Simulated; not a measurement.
# GeBH₅NClO: an energy map over two coordinates

A grid of calculations on BClGeH₅NO, SMILES OB(Cl)[NH][GeH3], to see where the energy is lowest and how it rises around there.

The runs use an electronic-structure code; RKS PBE-D4/def2-SVP.

### Step 1. The system as given

SMILES `OB(Cl)[NH][GeH3]`, 10 atoms, charge 0, spin multiplicity 1.

Atoms are counted from 1 here; the program's logs count them from 0.

Bond lengths: O1–B2 1.370 Å, O1–H6 0.973 Å, B2–Cl3 1.797 Å, B2–N4 1.418 Å, N4–Ge5 1.872 Å, N4–H7 1.023 Å, Ge5–H8 1.553 Å, Ge5–H9 1.547 Å, Ge5–H10 1.547 Å. Angles: B2–O1–H6 113.0°, O1–B2–Cl3 115.7°, O1–B2–N4 126.7°, Cl3–B2–N4 117.6°, B2–N4–Ge5 125.0°, B2–N4–H7 119.6°, Ge5–N4–H7 115.4°, N4–Ge5–H8 104.2°, N4–Ge5–H9 110.2°, N4–Ge5–H10 110.3°, H8–Ge5–H9 110.4°, H8–Ge5–H10 110.4°, H9–Ge5–H10 111.0°.

Geometry (Å):

```mol
BClGeH5NO
  3D, bonds by distance, orders not assigned

 10  9  0  0  0  0  0  0  0  0999 V2000
   -1.5165   -2.0053    0.6186 O   0  0
   -0.4598   -1.1462    0.4740 B   0  0
    1.0848   -1.6784    1.2213 Cl  0  0
   -0.4696    0.1020   -0.1983 N   0  0
    1.0073    1.2401   -0.3704 Ge  0  0
   -2.3317   -1.6791    0.1991 H   0  0
   -1.3329    0.4346   -0.6352 H   0  0
    0.4639    2.4526   -1.1736 H   0  0
    1.4997    1.6930    1.0243 H   0  0
    2.1379    0.5354   -1.1570 H   0  0
  1  2  8  0
  1  6  8  0
  2  3  8  0
  2  4  8  0
  4  5  8  0
  4  7  8  0
  5  8  8  0
  5  9  8  0
  5 10  8  0
M  END
```

This geometry comes from a loose relaxation at PBE in a small basis, which is not shown.

### Step 2. Relaxing the molecule

input.yaml

```yaml
crystal:
  periodic: [false, false, false]
  atoms:
    - { symbol: O, position_ang: [-1.516507, -2.005285, 0.618565] }
    - { symbol: B, position_ang: [-0.459828, -1.146163, 0.474028] }
    - { symbol: Cl, position_ang: [1.084807, -1.678372, 1.221317] }
    - { symbol: "N", position_ang: [-0.469584, 0.102029, -0.198274] }
    - { symbol: Ge, position_ang: [1.007347, 1.240053, -0.370439] }
    - { symbol: H, position_ang: [-2.331668, -1.679052, 0.199139] }
    - { symbol: H, position_ang: [-1.332883, 0.43458, -0.635221] }
    - { symbol: H, position_ang: [0.463891, 2.452647, -1.173554] }
    - { symbol: H, position_ang: [1.499684, 1.692957, 1.02433] }
    - { symbol: H, position_ang: [2.137941, 0.535406, -1.156991] }
basis:
  gaussian: { orbitals: def2-SVP }
hamiltonian:
  xc: pbe
  dispersion: d4
output:
  forces: true
relax:
  f_tol: 0.003
  max_steps: 120
```

Command:

```sh
$ dft run input.yaml --threads 1 --pin off --max-ram 2560MiB --backend cpu --events-out ev --progress --plain --runs-dir out
```

Log (excerpt; [...] marks lines left out):

```text
Warning: RAYON_NUM_THREADS=1 ignored (pool sized by the plan → 1); use --threads N
[...]
Functional definition: PBE
[...]
1305 factors; their error is unknown
[...]
mean field -73306.35557175 eV, -2693.9588784295 hartree, gradient 5.3e-5 eV, S^2 0.000000; 0 other end points of the search recorded, 0 dependent functions left out
[...]
reference -73306.35560932 eV, -2693.9588798101 hartree; 37, 37 occupied and 80, 80 virtual orbitals, 1305 factors
relax step   1: F+E_penalty+E_count = -73306.59473113 eV  Δ(F+E_penalty+E_count) = +0.000e0 eV  max|allowed force component| = 8.924e-3 eV/Å  Δτ_max = 0.0000 Å  (28 SCF iters, accepted)
[...]
relax step   4: F+E_penalty+E_count = -73306.59474619 eV  Δ(F+E_penalty+E_count) = -1.661e-6 eV  max|allowed force component| = 3.648e-3 eV/Å  Δτ_max = 0.0014 Å  (22 SCF iters, accepted)
[...]
relax step   5: F+E_penalty+E_count = -73306.59474746 eV  Δ(F+E_penalty+E_count) = -1.265e-6 eV  max|allowed force component| = 1.315e-3 eV/Å  Δτ_max = 0.0005 Å  (19 SCF iters, accepted)
1305 factors; their error is unknown
mean field -73306.35563109 eV, -2693.9588806101 hartree, gradient 3.2e-5 eV, S^2 0.000000; 1 other end points of the search recorded, 0 dependent functions left out
[...]
reference -73306.35566866 eV, -2693.9588819908 hartree; 37, 37 occupied and 80, 80 virtual orbitals, 1305 factors
Total energy: -73306.59478503 eV, -2693.9676693552 hartree
Atom 0 at    -1.517224    -2.005238     0.618442 Å, force    -0.000686    -0.000387    -0.000185 eV/Å
Atom 1 at    -0.459612    -1.147553     0.472804 Å, force     0.001315     0.000318     0.000221 eV/Å
Atom 2 at     1.085884    -1.682464     1.216650 Å, force    -0.000337     0.000050    -0.000130 eV/Å
Atom 3 at    -0.468625     0.101391    -0.198007 Å, force    -0.000888     0.000225    -0.000457 eV/Å
Atom 4 at     1.007758     1.240769    -0.370111 Å, force    -0.000809    -0.001116    -0.000103 eV/Å
Atom 5 at    -2.332572    -1.676603     0.201113 Å, force     0.000227    -0.000033     0.000176 eV/Å
Atom 6 at    -1.332622     0.435253    -0.632774 Å, force     0.000275    -0.000013     0.000347 eV/Å
Atom 7 at     0.463110     2.450417    -1.176860 Å, force     0.000528     0.000169    -0.000131 eV/Å
Atom 8 at     1.496849     1.697655     1.024530 Å, force     0.000305     0.000300     0.000045 eV/Å
Atom 9 at     2.140255     0.535172    -1.152886 Å, force     0.000070     0.000487     0.000217 eV/Å
Dipole moment:    -0.460562     0.423824    -0.363158 e Å
```

It took 51 s on 1 thread of Arm Neoverse N1, shared host; peak memory 0.19 GiB.

The steps of the relaxation:

```csv
step,energy from step 1 (eV),largest force component (eV/Å)
1,0.0000,0.0089
2,0.0000,0.0048
3,0.0000,0.0037
4,0.0000,0.0036
5,0.0000,0.0013
```

Bonds that changed most:

```csv
bond,before (Å),after (Å),change (Å)
N4–Ge5,1.872,1.873,+0.000
B2–Cl3,1.797,1.797,+0.000
Ge5–H10,1.547,1.547,-0.000
N4–H7,1.023,1.023,+0.000
O1–B2,1.370,1.369,-0.000
O1–H6,0.973,0.973,+0.000
B2–N4,1.418,1.418,-0.000
Ge5–H9,1.547,1.547,+0.000
```

### Step 3. Setting up the map

First coordinate, umbrella angle at B2 (between each of its bonds and their common axis; 90 is planar): 9 values from 66 to 114 °. Second coordinate, change of the bonds B2–O1, B2–Cl3, B2–N4, all alike: 9 values from −0.168 to 0.260 Å.

Nothing else is relaxed (all other coordinates rigid). Energies count from the relaxed molecule at the same level. Points are written as (first, second).

Of the runs on the grid, 3 are shown in the steps below; the others differ only in the two coordinates.

### Step 4. The run at (96°, 0.260 Å)

input.yaml

```yaml
crystal:
  periodic: [false, false, false]
  atoms:
    - { symbol: O, position_ang: [-1.754158, -2.084751, 0.790451] }
    - { symbol: B, position_ang: [-0.459612, -1.147553, 0.472804] }
    - { symbol: Cl, position_ang: [1.245532, -1.658402, 1.503034] }
    - { symbol: "N", position_ang: [-0.514525, 0.40238, -0.167068] }
    - { symbol: Ge, position_ang: [0.933485, 1.587871, -0.240441] }
    - { symbol: H, position_ang: [-2.577927, -1.736714, 0.406742] }
    - { symbol: H, position_ang: [-1.391851, 0.757935, -0.555474] }
    - { symbol: H, position_ang: [0.350577, 2.859597, -0.913987] }
    - { symbol: H, position_ang: [1.432059, 1.913014, 1.187385] }
    - { symbol: H, position_ang: [2.070184, 0.991879, -1.104075] }
basis:
  gaussian: { orbitals: def2-SVP }
hamiltonian:
  xc: pbe
  dispersion: d4
output:
  forces: true
```

Command:

```sh
$ dft run input.yaml --threads 1 --pin off --max-ram 2560MiB --backend cpu --events-out ev --progress --plain --runs-dir out
```

Log (excerpt; [...] marks lines left out):

```text
Warning: RAYON_NUM_THREADS=1 ignored (pool sized by the plan → 1); use --threads N
[...]
Functional definition: PBE
[...]
1305 factors; their error is unknown
[...]
mean field -73303.78694478 eV, -2693.8644831294 hartree, gradient 1.6e-5 eV, S^2 0.000000; 0 other end points of the search recorded, 0 dependent functions left out
[...]
reference -73303.78698331 eV, -2693.8644845452 hartree; 37, 37 occupied and 80, 80 virtual orbitals, 1305 factors
Total energy: -73304.01182121 eV, -2693.8727471856 hartree
Atom 0 at    -1.754158    -2.084751     0.790451 Å, force     4.661937     2.527820    -0.907751 eV/Å
Atom 1 at    -0.459612    -1.147553     0.472804 Å, force    -2.256997     1.628784     1.192904 eV/Å
Atom 2 at     1.245532    -1.658402     1.503034 Å, force    -2.894599     0.823476    -2.010701 eV/Å
Atom 3 at    -0.514525     0.402380    -0.167068 Å, force     0.497783    -4.866839     1.913839 eV/Å
Atom 4 at     0.933485     1.587871    -0.240441 Å, force    -0.000642    -0.153729     0.058836 eV/Å
Atom 5 at    -2.577927    -1.736714     0.406742 Å, force     0.112874     0.405004    -0.269989 eV/Å
Atom 6 at    -1.391851     0.757935    -0.555474 Å, force    -0.144280    -0.319765     0.012366 eV/Å
Atom 7 at     0.350577     2.859597    -0.913987 Å, force    -0.015680    -0.029570     0.000660 eV/Å
Atom 8 at     1.432059     1.913014     1.187385 Å, force     0.010726    -0.010972     0.005964 eV/Å
Atom 9 at     2.070184     0.991879    -1.104075 Å, force     0.028878    -0.004210     0.003872 eV/Å
Dipole moment:    -0.421906     0.486945    -0.412775 e Å
```

It took 7.4 s on 1 thread of Arm Neoverse N1, shared host; peak memory 0.16 GiB.

Energy on the map's scale: 249 kJ/mol.

### Step 5. Grid point (102°, 0.099 Å)

input.yaml

```yaml
crystal:
  periodic: [false, false, false]
  atoms:
    - { symbol: O, position_ang: [-1.646034, -1.907802, 0.886027] }
    - { symbol: B, position_ang: [-0.459612, -1.147553, 0.472804] }
    - { symbol: Cl, position_ang: [1.035834, -1.519724, 1.576734] }
    - { symbol: "N", position_ang: [-0.548714, 0.303331, 0.039864] }
    - { symbol: Ge, position_ang: [0.87131, 1.524047, 0.069717] }
    - { symbol: H, position_ang: [-2.47492, -1.537971, 0.535129] }
    - { symbol: H, position_ang: [-1.439187, 0.675465, -0.300066] }
    - { symbol: H, position_ang: [0.250664, 2.843162, -0.464573] }
    - { symbol: H, position_ang: [1.382772, 1.715025, 1.517099] }
    - { symbol: H, position_ang: [2.008614, 1.045336, -0.863303] }
basis:
  gaussian: { orbitals: def2-SVP }
hamiltonian:
  xc: pbe
  dispersion: d4
output:
  forces: true
```

Command:

```sh
$ dft run input.yaml --threads 1 --pin off --max-ram 2560MiB --backend cpu --events-out ev --progress --plain --runs-dir out
```

Log (excerpt; [...] marks lines left out):

```text
Warning: RAYON_NUM_THREADS=1 ignored (pool sized by the plan → 1); use --threads N
[...]
Functional definition: PBE
[...]
1305 factors; their error is unknown
[...]
mean field -73305.45583238 eV, -2693.9258136173 hartree, gradient 5.2e-5 eV, S^2 0.000000; 0 other end points of the search recorded, 0 dependent functions left out
[...]
reference -73305.45587016 eV, -2693.9258150059 hartree; 37, 37 occupied and 80, 80 virtual orbitals, 1305 factors
Total energy: -73305.69108928 eV, -2693.9344591490 hartree
Atom 0 at    -1.646034    -1.907802     0.886027 Å, force     2.613534     0.845468    -1.388521 eV/Å
Atom 1 at    -0.459612    -1.147553     0.472804 Å, force    -2.085981     2.173315     3.046090 eV/Å
Atom 2 at     1.035834    -1.519724     1.576734 Å, force    -1.038980    -0.030446    -1.559663 eV/Å
Atom 3 at    -0.548714     0.303331     0.039864 Å, force     0.472696    -2.920713     0.182715 eV/Å
Atom 4 at     0.871310     1.524047     0.069717 Å, force     0.003488    -0.043814     0.003528 eV/Å
Atom 5 at    -2.474920    -1.537971     0.535129 Å, force     0.064248     0.135169    -0.168459 eV/Å
Atom 6 at    -1.439187     0.675465    -0.300066 Å, force    -0.039372    -0.143266    -0.092999 eV/Å
Atom 7 at     0.250664     2.843162    -0.464573 Å, force    -0.003074    -0.011420    -0.015091 eV/Å
Atom 8 at     1.382772     1.715025     1.517099 Å, force    -0.015061    -0.004169    -0.009510 eV/Å
Atom 9 at     2.008614     1.045336    -0.863303 Å, force     0.028502    -0.000125     0.001909 eV/Å
Dipole moment:    -0.435482     0.428667    -0.395985 e Å
```

It took 6.9 s on 1 thread of Arm Neoverse N1, shared host; peak memory 0.16 GiB.

On the map this point reads 87 kJ/mol.

### Step 6. The run at (90°, −0.008 Å)

input.yaml

```yaml
crystal:
  periodic: [false, false, false]
  atoms:
    - { symbol: O, position_ang: [-1.511045, -2.000229, 0.617589] }
    - { symbol: B, position_ang: [-0.459612, -1.147553, 0.472804] }
    - { symbol: Cl, position_ang: [1.079003, -1.680084, 1.213334] }
    - { symbol: "N", position_ang: [-0.468573, 0.094342, -0.194225] }
    - { symbol: Ge, position_ang: [1.00781, 1.233719, -0.366331] }
    - { symbol: H, position_ang: [-2.326393, -1.671595, 0.200258] }
    - { symbol: H, position_ang: [-1.33257, 0.428203, -0.628993] }
    - { symbol: H, position_ang: [0.463163, 2.443365, -1.173083] }
    - { symbol: H, position_ang: [1.496901, 1.690608, 1.028309] }
    - { symbol: H, position_ang: [2.140307, 0.528119, -1.149104] }
basis:
  gaussian: { orbitals: def2-SVP }
hamiltonian:
  xc: pbe
  dispersion: d4
output:
  forces: true
```

Command:

```sh
$ dft run input.yaml --threads 1 --pin off --max-ram 2560MiB --backend cpu --events-out ev --progress --plain --runs-dir out
```

Log (excerpt; [...] marks lines left out):

```text
Warning: RAYON_NUM_THREADS=1 ignored (pool sized by the plan → 1); use --threads N
[...]
Functional definition: PBE
[...]
1305 factors; their error is unknown
[...]
mean field -73306.35128542 eV, -2693.9587209095 hartree, gradient 5.5e-5 eV, S^2 0.000000; 0 other end points of the search recorded, 0 dependent functions left out
[...]
reference -73306.35132296 eV, -2693.9587222892 hartree; 37, 37 occupied and 80, 80 virtual orbitals, 1305 factors
Total energy: -73306.59100905 eV, -2693.9675305904 hartree
Atom 0 at    -1.511045    -2.000229     0.617589 Å, force    -0.293728    -0.212845     0.026702 eV/Å
Atom 1 at    -0.459612    -1.147553     0.472804 Å, force     0.127537    -0.025137     0.051176 eV/Å
Atom 2 at     1.079003    -1.680084     1.213334 Å, force     0.180199    -0.065015     0.088152 eV/Å
Atom 3 at    -0.468573     0.094342    -0.194225 Å, force    -0.010477     0.300835    -0.164105 eV/Å
Atom 4 at     1.007810     1.233719    -0.366331 Å, force    -0.000594     0.003893    -0.002732 eV/Å
Atom 5 at    -2.326393    -1.671595     0.200258 Å, force    -0.006805    -0.014901     0.006052 eV/Å
Atom 6 at    -1.332570     0.428203    -0.628993 Å, force     0.003801     0.010051    -0.003985 eV/Å
Atom 7 at     0.463163     2.443365    -1.173083 Å, force     0.000836     0.001439    -0.000720 eV/Å
Atom 8 at     1.496901     1.690608     1.028309 Å, force    -0.000261     0.000742    -0.000366 eV/Å
Atom 9 at     2.140307     0.528119    -1.149104 Å, force    -0.000508     0.000937    -0.000173 eV/Å
Dipole moment:    -0.461527     0.421114    -0.361994 e Å
```

Run time: 7.7 s. Hardware: 1 thread of Arm Neoverse N1, shared host; peak memory 0.16 GiB.

Energy on the map's scale: 0.36 kJ/mol.

### Step 7. Energy over the grid

81 points were computed. Energies in kJ/mol, from the relaxed molecule at the same level:

| change of the bonds B2–O1, B2–Cl3, B2–N4, all alike (Å) ↓, umbrella angle at B2 (between each of its bonds and their common axis; 90 is planar) (°) → | 66 | 72 | 78 | 84 | 90 | 96 | 102 | 108 | 114 |
| --- | --- | --- | --- | --- | --- | --- | --- | --- | --- |
| 0.260 | 370 | 310 | 271 | 249 | 242 | 249 | 271 | 310 | 370 |
| 0.206 | 311 | 243 | 199 | 174 | 166 | 174 | 199 | 243 | 311 |
| 0.153 | 264 | 186 | 137 | 109 | 100 | 109 | 137 | 186 | 264 |
| 0.099 | 231 | 143 | 87 | 56 | 46 | 56 | 87 | 143 | 231 |
| 0.046 | 221 | 121 | 57 | 22 | 11 | 22 | 57 | 121 | 221 |
| −0.008 | 239 | 125 | 53 | 13 | 0 | 13 | 53 | 125 | 239 |
| −0.061 | 296 | 165 | 83 | 38 | 23 | 38 | 83 | 165 | 296 |
| −0.115 | 404 | 253 | 160 | 108 | 92 | 108 | 160 | 253 | 404 |
| −0.168 | 575 | 403 | 296 | 237 | 218 | 237 | 296 | 403 | 575 |

The largest force on an atom (eV/Å) at each point:

```
change of the bonds B2–O1, B2–Cl3, B2–N4, all alike (Å) ↓, umbrella angle at B2 (between each of its bonds and their common axis; 90 is planar) (°) →    66    72    78    84    90    96   102   108   114
                                                                                                                                                0.260   8.7   6.9   5.2   5.4   5.4   5.4   5.2   6.9   8.7
                                                                                                                                                0.206   8.6   6.8   4.9   5.0   5.0   5.0   4.9   6.8   8.6
                                                                                                                                                0.153   8.3   6.6   4.7   4.3   4.3   4.3   4.7   6.6   8.3
                                                                                                                                                0.099   7.7   6.1   4.3   3.2   3.3   3.2   4.3   6.1   7.7
                                                                                                                                                0.046   6.7   5.3   3.7   2.0   1.8   2.0   3.7   5.3   6.7
                                                                                                                                               −0.008   5.4   4.3   3.0   1.5   0.4   1.5   3.0   4.3   5.4
                                                                                                                                               −0.061   6.6   5.0   4.0   3.4   3.3   3.4   4.0   5.0   6.6
                                                                                                                                               −0.115  10.8   9.1   8.0   7.5   7.3   7.5   8.0   9.1  10.8
                                                                                                                                               −0.168  16.5  14.6  13.4  12.8  12.6  12.8  13.4  14.6  16.5
```

### Step 8. Results

| quantity | value |
| --- | --- |
| lowest point | (90°, −0.008 Å), 0.36 kJ/mol |
| highest computed point | (114°, −0.168 Å), 574 kJ/mol above the lowest |
| largest force on an atom (eV/Å) | 0.4 at (90°, −0.008 Å) to 16.5 at (114°, −0.168 Å); 0.4 at the lowest point |
| time for the whole task | 19 min on 1 thread, shared host |

**Reading.** The lowest computed point is at (90°, −0.008 Å), 0.36 kJ/mol from the relaxed molecule at the same level. The grid is coarse, so the true minimum lies between grid points and may sit elsewhere than the lowest one. No other kind of well shows on this grid. The highest computed point, (114°, −0.168 Å), lies 574 kJ/mol above the lowest. Round the minimum the two coordinates are nearly uncoupled.
